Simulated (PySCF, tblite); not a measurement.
**C5H10F2GeS: geometry, infrared bands and NMR shifts**

Wanted: the infrared bands and NMR shifts of C5H10F2GeS (`F[CH](F)[GeH2][S]CC1CC1`), by calculation.

Programs: tblite 0.8.0 and PySCF 2.14.0, with density-fitted response routines of our own. Each step states its level of theory. These are calculated values for one molecule in the gas phase, unless marked as measured. Atoms count from 0, in the outputs and in this text.

**1. The molecule as given**

19 atoms, charge 0, multiplicity 1; geometry from: force field or distance geometry start.

Bonds of the start (Å): F0–C1 1.39, C1–F2 1.39, C1–Ge3 1.96, Ge3–S4 2.22, S4–C5 1.79, C5–C6 1.50, C6–C7 1.49, C7–C8 1.49, C8–C6 1.52, C1–H9 1.10, Ge3–H10 1.53, Ge3–H11 1.55, C5–H12 1.12, C5–H13 1.11, C6–H14 1.11, C7–H15 1.12, C7–H16 1.11, C8–H17 1.10, C8–H18 1.11.

**2. Optimising the geometry with GFN2-xTB**

What the job is given:

```
{"job": {"kind": "relax", "xc": "GFN2-xTB", "basis": "xTB"}, "charge": 0, "multiplicity": 1}
F      4.158000    -0.577000     0.024800
C      3.612700     0.354000    -0.850500
F      4.509300     1.416100    -0.933900
Ge     1.871400     0.922500    -0.160400
S      0.983900    -0.837000     0.854600
C     -0.790900    -0.757600     1.047500
C     -1.463600    -0.798900    -0.294500
C     -2.950800    -0.739200    -0.299500
C     -2.193200     0.447800    -0.772300
H      3.479300    -0.142500    -1.823500
H      2.112900     2.116500     0.766900
H      0.983600     1.429000    -1.330200
H     -1.116000    -1.655700     1.624700
H     -1.071400     0.138000     1.648900
H     -0.959900    -1.291500    -1.149000
H     -3.441200    -1.448000    -1.007100
H     -3.539900    -0.569000     0.621200
H     -2.084400     1.295900    -0.083400
H     -2.109400     0.705700    -1.846300
```

Launch:

```bash
$ OMP_NUM_THREADS=1 python probes_run.py task.json out
```

The driver reads the jobs from task.json and runs them one after another.

Standard output:

```text
step      E/eV     max force
  0    -827.61911    1.583
  1    -827.82505    0.853
  2    -827.92464    0.815
  3    -827.97515    0.577
  4    -828.02290    0.477
  5    -828.04793    0.325
  6    -828.06768    0.373
  7    -828.07875    0.262
  8    -828.08688    0.204
  9    -828.09124    0.134
 10    -828.09344    0.094
 11    -828.09473    0.104
 12    -828.09602    0.096
 13    -828.09739    0.108
 14    -828.09873    0.106
 15    -828.10010    0.141
 16    -828.10165    0.143
 17    -828.10331    0.111
 18    -828.10486    0.110
 19    -828.10623    0.100
 20    -828.10770    0.102
 21    -828.10969    0.123
 22    -828.11252    0.142
 23    -828.11593    0.141
 24    -828.11903    0.129
 25    -828.12138    0.125
 26    -828.12340    0.131
 27    -828.12551    0.124
 28    -828.12761    0.108
 29    -828.12938    0.096
 30    -828.13065    0.100
 31    -828.13164    0.078
 32    -828.13257    0.075
 33    -828.13351    0.071
 34    -828.13453    0.091
 35    -828.13570    0.115
 36    -828.13700    0.095
 37    -828.13826    0.082
 38    -828.13936    0.076
 39    -828.14037    0.094
 40    -828.14143    0.106
 41    -828.14256    0.085
 42    -828.14375    0.090
 43    -828.14507    0.096
 44    -828.14644    0.126
 45    -828.14734    0.154
 46    -828.14871    0.086
 47    -828.14949    0.051
 48    -828.15004    0.055
 49    -828.15089    0.091
 50    -828.15236    0.128
 51    -828.15457    0.135
 52    -828.15722    0.105
 53    -828.15950    0.116
 54    -828.16158    0.116
 55    -828.16404    0.130
 56    -828.16701    0.167
 57    -828.16983    0.140
 58    -828.17153    0.170
 59    -828.17401    0.145
 60    -828.17601    0.121
 61    -828.17811    0.111
 62    -828.17971    0.110
 63    -828.18127    0.099
 64    -828.18280    0.086
 65    -828.18461    0.102
 66    -828.18624    0.174
 67    -828.18878    0.160
 68    -828.19212    0.126
 69    -828.19439    0.095
 70    -828.19685    0.114
 71    -828.19803    0.104
 72    -828.19899    0.093
 73    -828.20015    0.075
 74    -828.20159    0.067
 75    -828.20257    0.054
 76    -828.20330    0.055
 77    -828.20378    0.053
 78    -828.20445    0.062
 79    -828.20517    0.062
 80    -828.20600    0.068
 81    -828.20712    0.109
 82    -828.20886    0.148
 83    -828.21129    0.169
 84    -828.21412    0.148
 85    -828.21593    0.206
 86    -828.21862    0.101
 87    -828.21988    0.090
 88    -828.22182    0.074
 89    -828.22276    0.075
 90    -828.22408    0.074
 91    -828.22522    0.078
 92    -828.22674    0.102
 93    -828.22853    0.108
 94    -828.23018    0.132
 95    -828.23157    0.078
 96    -828.23254    0.058
 97    -828.23354    0.076
 98    -828.23449    0.090
 99    -828.23552    0.088
100    -828.23646    0.082
101    -828.23742    0.104
102    -828.23857    0.099
103    -828.23975    0.072
104    -828.24107    0.064
105    -828.24161    0.067
106    -828.24276    0.082
107    -828.24384    0.107
108    -828.24509    0.098
109    -828.24605    0.067
110    -828.24665    0.059
111    -828.24700    0.064
112    -828.24735    0.035
113    -828.24764    0.035
114    -828.24793    0.040
115    -828.24830    0.054
116    -828.24869    0.047
117    -828.24896    0.030
118    -828.24909    0.027
119    -828.24916    0.020
120    -828.24921    0.017
121    -828.24925    0.016
122    -828.24928    0.015
123    -828.24932    0.014
124    -828.24937    0.017
125    -828.24944    0.021
126    -828.24953    0.019
127    -828.24960    0.019
128    -828.24966    0.021
129    -828.24971    0.019
130    -828.24977    0.014
131    -828.24984    0.018
132    -828.24989    0.012
133    -828.24992    0.009
```

Relaxation path: (not every step is listed)

| step | energy from step 0 (eV) | largest force (eV/Å) |
| --- | --- | --- |
| 0 | 0.0000 | 1.5829 |
| 1 | -0.2059 | 0.8534 |
| 2 | -0.3055 | 0.8153 |
| 3 | -0.3560 | 0.5771 |
| 4 | -0.4038 | 0.4772 |
| 5 | -0.4288 | 0.3246 |
| 6 | -0.4486 | 0.3725 |
| 7 | -0.4596 | 0.2617 |
| 8 | -0.4678 | 0.2042 |
| 20 | -0.4886 | 0.1016 |
| 32 | -0.5135 | 0.0747 |
| 44 | -0.5273 | 0.1265 |
| 56 | -0.5479 | 0.1669 |
| 68 | -0.5730 | 0.1263 |
| 80 | -0.5869 | 0.0684 |
| 92 | -0.6076 | 0.1024 |
| 104 | -0.6220 | 0.0642 |
| 116 | -0.6296 | 0.0467 |
| 128 | -0.6305 | 0.0211 |
| 129 | -0.6306 | 0.0188 |
| 130 | -0.6307 | 0.0142 |
| 131 | -0.6307 | 0.0177 |
| 132 | -0.6308 | 0.0122 |
| 133 | -0.6308 | 0.0091 |

Close pairs (by a distance rule), those that changed most:

| bond | before (Å) | after (Å) | change (Å) |
| --- | --- | --- | --- |
| C1–Ge3 | 1.957 | 2.014 | +0.056 |
| S4–C5 | 1.787 | 1.841 | +0.054 |
| Ge3–H11 | 1.553 | 1.513 | -0.041 |
| C7–H15 | 1.115 | 1.079 | -0.036 |
| C1–F2 | 1.392 | 1.360 | -0.032 |
| F0–C1 | 1.389 | 1.359 | -0.030 |
| C8–H18 | 1.108 | 1.079 | -0.028 |
| C7–H16 | 1.106 | 1.079 | -0.027 |

The end geometry stands in the next job.

**3. Harmonic vibrations with GFN2-xTB**

What the job is given:

```
{"job": {"kind": "ir", "xc": "GFN2-xTB", "basis": "xTB"}, "charge": 0, "multiplicity": 1}
F      4.173482     1.103254     0.572645
C      3.640695     0.574897    -0.560525
F      4.017559     1.393129    -1.579613
Ge     1.632470     0.595229    -0.411496
S      1.020938    -1.443970     0.164188
C     -0.690099    -1.163237     0.782700
C     -1.673172    -0.920736    -0.323091
C     -2.960688    -0.217397    -0.008218
C     -1.909006     0.473529    -0.821002
H      4.117966    -0.399215    -0.726808
H      1.259036     1.600175     0.656392
H      1.090537     1.071628    -1.740994
H     -0.926516    -2.079745     1.323553
H     -0.666078    -0.328987     1.483500
H     -1.708673    -1.721300    -1.051384
H     -3.860916    -0.550106    -0.501019
H     -3.119312     0.117106     1.005646
H     -1.363070     1.282268    -0.351165
H     -2.084956     0.622729    -1.875280
```

Standard output:

```text
mode    cm-1     km/mol
  1      18.5      2.00
  2      34.3      0.62
  3      45.2      0.99
  4      63.2      1.78
  5      92.8      2.62
  6     157.1      1.46
  7     197.1      2.33
  8     202.0      0.80
  9     245.0     13.28
 10     344.3      0.68
 11     395.6      9.66
 12     402.2     30.23
 13     420.7     59.01
 14     482.1     10.81
 15     549.8     29.10
 16     598.2     15.06
 17     658.7    334.65
 18     702.6      3.31
 19     800.0     27.47
 20     805.9    177.04
 21     832.0     10.84
 22     874.0      3.16
 23     877.4      1.34
 24     982.7      5.14
 25     995.9    137.13
 26    1016.3      5.83
 27    1058.6     88.30
 28    1065.7      3.55
 29    1070.7      0.67
 30    1095.2      1.34
 31    1111.8      0.70
 32    1152.7      0.44
 33    1193.5      0.35
 34    1199.9     23.70
 35    1227.8     16.04
 36    1250.5      1.70
 37    1257.1      2.29
 38    1380.5      1.33
 39    1432.2      1.09
 40    1439.6      1.87
 41    1487.1      0.97
 42    1873.8    171.25
 43    1935.5    449.80
 44    2895.6     31.70
 45    2974.5      9.72
 46    2989.0      7.70
 47    3043.3     29.24
 48    3056.9     22.09
 49    3092.8      7.40
 50    3095.4     20.00
 51    3111.0     42.92
```

The strongest bands and the atoms that carry them (share of the mass-weighted mode):

```
cm⁻¹  km/mol                         atoms
 421    59.0            H11 39 %, H10 36 %
 659   334.6   H11 41 %, H10 39 %, C1 15 %
 806   177.0            H10 41 %, H11 40 %
 996   137.1     C1 62 %, F2 18 %, F0 17 %
1059    88.3     C1 53 %, F0 20 %, F2 19 %
1874   171.2            H10 53 %, H11 46 %
1936   449.8            H11 53 %, H10 45 %
3111    42.9  H15 41 %, H16 26 %, H18 20 %
```

**4. Nuclear shieldings: PBE0/pcSseg-1**

The job, as its differences from that of step 3:

```diff
@@ -1,2 +1,2 @@
-{"job": {"kind": "ir", "xc": "GFN2-xTB", "basis": "xTB"}, "charge": 0, "multiplicity": 1}
+{"job": {"kind": "nmr", "xc": "PBE0", "basis": "pcSseg-1"}, "charge": 0, "multiplicity": 1}
 F      4.173482     1.103254     0.572645
```

Level: GIAO PBE0/pcSseg-1 NMR shielding, non-relativistic, gas phase.

Standard output:

```text
coarse grid: 74952 points
cycle   1  E = -2870.1726096790  dE =  4.445e-01  |g| = 1.088e+00  |ddm| = 3.963e+00
cycle   2  E = -2870.0648700046  dE =  1.077e-01  |g| = 1.337e+00  |ddm| = 1.313e+00
cycle   3  E = -2870.2994286701  dE = -2.346e-01  |g| = 1.480e-01  |ddm| = 8.534e-01
cycle   4  E = -2870.3027071573  dE = -3.278e-03  |g| = 5.818e-02  |ddm| = 1.195e-01
cycle   5  E = -2870.3031518088  dE = -4.447e-04  |g| = 8.120e-03  |ddm| = 3.663e-02
cycle   6  E = -2870.3031652316  dE = -1.342e-05  |g| = 2.489e-03  |ddm| = 9.864e-03
cycle   7  E = -2870.3031666901  dE = -1.459e-06  |g| = 7.709e-04  |ddm| = 3.165e-03
final grid: 157752 points
cycle   8  E = -2870.3032520511  dE =  3.345e-08  |g| = 1.113e-03  |ddm| = 3.319e-03
cycle   9  E = -2870.3032516925  dE =  3.586e-07  |g| = 1.620e-03  |ddm| = 2.952e-03
cycle  10  E = -2870.3032523752  dE = -6.827e-07  |g| = 6.633e-05  |ddm| = 1.723e-03
cycle  11  E = -2870.3032523761  dE = -8.727e-10  |g| = 1.487e-05  |ddm| = 6.342e-05
converged SCF energy = -2870.3032523761

GIAO shielding tensors (ppm)
atom      isotropic    diamagn.    paramagn.     s11        s22        s33       span
  0 F      309.989     471.810    -161.822    187.350    315.988    426.629    239.279
  1 C       58.008     249.546    -191.539     37.091     66.243     70.688     33.597
  2 F      306.373     470.465    -164.092    177.489    311.108    430.523    253.034
  3 Ge    1392.190    2757.493   -1365.303   1301.744   1373.502   1501.325    199.581
  4 S      639.627    1058.814    -419.187    475.587    558.110    885.186    409.599
  5 C      143.530     249.274    -105.744    120.919    147.702    161.970     41.050
  6 C      167.896     250.055     -82.159    133.198    158.797    211.694     78.496
  7 C      179.278     257.527     -78.248    152.568    174.953    210.313     57.745
  8 C      177.568     248.967     -71.398    147.240    173.611    211.854     64.614
  9 H       25.266      28.136      -2.870     23.354     24.533     27.912      4.558
 10 H       26.826      29.991      -3.164     20.359     23.480     36.641     16.283
 11 H       26.340      30.400      -4.060     18.594     23.962     36.463     17.869
 12 H       28.340      30.370      -2.030     20.993     28.410     35.617     14.624
 13 H       30.121      32.414      -2.293     24.024     31.432     34.907     10.882
 14 H       30.618      31.647      -1.029     24.162     28.749     38.944     14.782
 15 H       31.108      30.190       0.919     24.974     26.454     41.898     16.924
 16 H       31.579      31.696      -0.117     25.371     29.412     39.954     14.584
 17 H       31.691      31.919      -0.228     26.473     29.646     38.954     12.481
 18 H       31.090      30.430       0.660     25.416     26.999     40.855     15.439
```

Wall time 96 s (1 thread of Arm Neoverse V1, shared host); peak memory 1 GiB.

The references, computed at this level on geometries of the same kind, shield at (ppm): 1H TMS 31.72, 13C TMS 186.9, 19F CFCl3 170.9, 33S CS2 504, 73Ge GeMe4 1331. Their shielding less the atom's gives the shift. The references are single molecules in the gas phase, so shifts against H2O, NH3, PH3, H3PO4 or CFCl3 are not on the usual liquid scales and can be off by tens of ppm. Atoms listed in one row are averaged.

| atoms | environment | σ (ppm) | δ (ppm) |
| --- | --- | --- | --- |
| C1 | sp3 CH bonded to 2 F and Ge | 58.0 | 128.9 |
| C5 | sp3 CH2 bonded to S | 143.5 | 43.4 |
| C6 | three-membered-ring carbon | 167.9 | 19.0 |
| C7, C8 | three-membered-ring carbon | 178.4 | 8.5 |
| H9 | hydrogen on an sp3 CH bonded to 2 F and Ge | 25.27 | 6.45 |
| H10, H11 | hydrogen on a germanium bonded to C, S | 26.58 | 5.13 |
| H12, H13 | hydrogen on an sp3 CH2 bonded to S | 29.23 | 2.49 |
| H14 | hydrogen on a three-membered-ring carbon | 30.62 | 1.10 |
| H15, H18 | hydrogen on a three-membered-ring carbon | 31.10 | 0.62 |
| H16, H17 | hydrogen on a three-membered-ring carbon | 31.64 | 0.08 |
| F0, F2 | fluorine of a CF2 group | 308.2 | -137.2 |
| Ge3 | germanium bonded to C, S, 2 H | 1392 | -61 |
| S4 | sulfur bonded to C, Ge | 640 | -136 |

Charges from the same density, by scheme (e):

| atoms | Mulliken | IAO | Hirshfeld | ESP fit |
| --- | --- | --- | --- | --- |
| F0, F2 | -0.30 | -0.30 | -0.11 | -0.24 |
| C1 | 0.29 | 0.22 | 0.07 | 0.40 |
| Ge3 | 0.31 | 0.55 | 0.30 | 0.09 |
| S4 | -0.20 | -0.18 | -0.10 | -0.24 |
| C5 | -0.26 | -0.31 | -0.06 | -0.42 |
| C6 | -0.27 | -0.13 | -0.05 | 0.04 |
| C7, C8 | -0.20 | -0.29 | -0.09 | -0.35 |

Mayer bond orders: F0–C1 0.91, C1–F2 0.91, C1–Ge3 0.86, Ge3–S4 1.02, S4–C5 1.00, C5–C6 0.99, C6–C7 0.94, C7–C8 0.97, C8–C6 0.95.

Ring of atoms C6, C7, C8: NICS(0) -43.6, NICS(1) -8.8, NICS(1)zz -21.9 ppm (means of both faces).

In rings of three or four atoms NICS is ruled by the nearby σ bonds, so it says little on aromaticity.

**5. Results**

```
                                                                 quantity                                   value
                                strongest single infrared mode (GFN2-xTB)                   1936 cm⁻¹, 450 km/mol
                                             zero-point energy (GFN2-xTB)                           84.8 kcal/mol
  13C shifts against TMS (PBE0/pcSseg-1, means over atoms taken as alike)              128.9, 43.4, 19.0, 8.5 ppm
   1H shifts against TMS (PBE0/pcSseg-1, means over atoms taken as alike)  6.45, 5.13, 2.49, 1.10, 0.62, 0.08 ppm
19F shifts against CFCl3 (PBE0/pcSseg-1, means over atoms taken as alike)                              -137.2 ppm
                                73Ge shifts against GeMe4 (PBE0/pcSseg-1)                                 -61 ppm
                                   33S shifts against CS2 (PBE0/pcSseg-1)                                -136 ppm
```

Over 133 steps the energy fell by 0.631 eV; of the close pairs, C1–Ge3 changed most, 1.957 to 2.014 Å. No mode is imaginary among the 51: a minimum at this level. The strongest single mode, at 1936 cm⁻¹, moves mainly H11 and H10. Unscaled tight-binding wavenumbers are off by several per cent, some by more. Its intensities can rank the bands wrongly. H9 (hydrogen on an sp3 CH bonded to 2 F and Ge) lies farthest downfield among hydrogen, at 6.45 ppm; its carbon carries F, an electronegative neighbour. At PBE0/pcSseg-1: The largest span, 410 ppm, is at S4, where the paramagnetic term is -419 ppm. Spin-orbit coupling is left out, which matters for shieldings and couplings at and beside the heavy atoms.
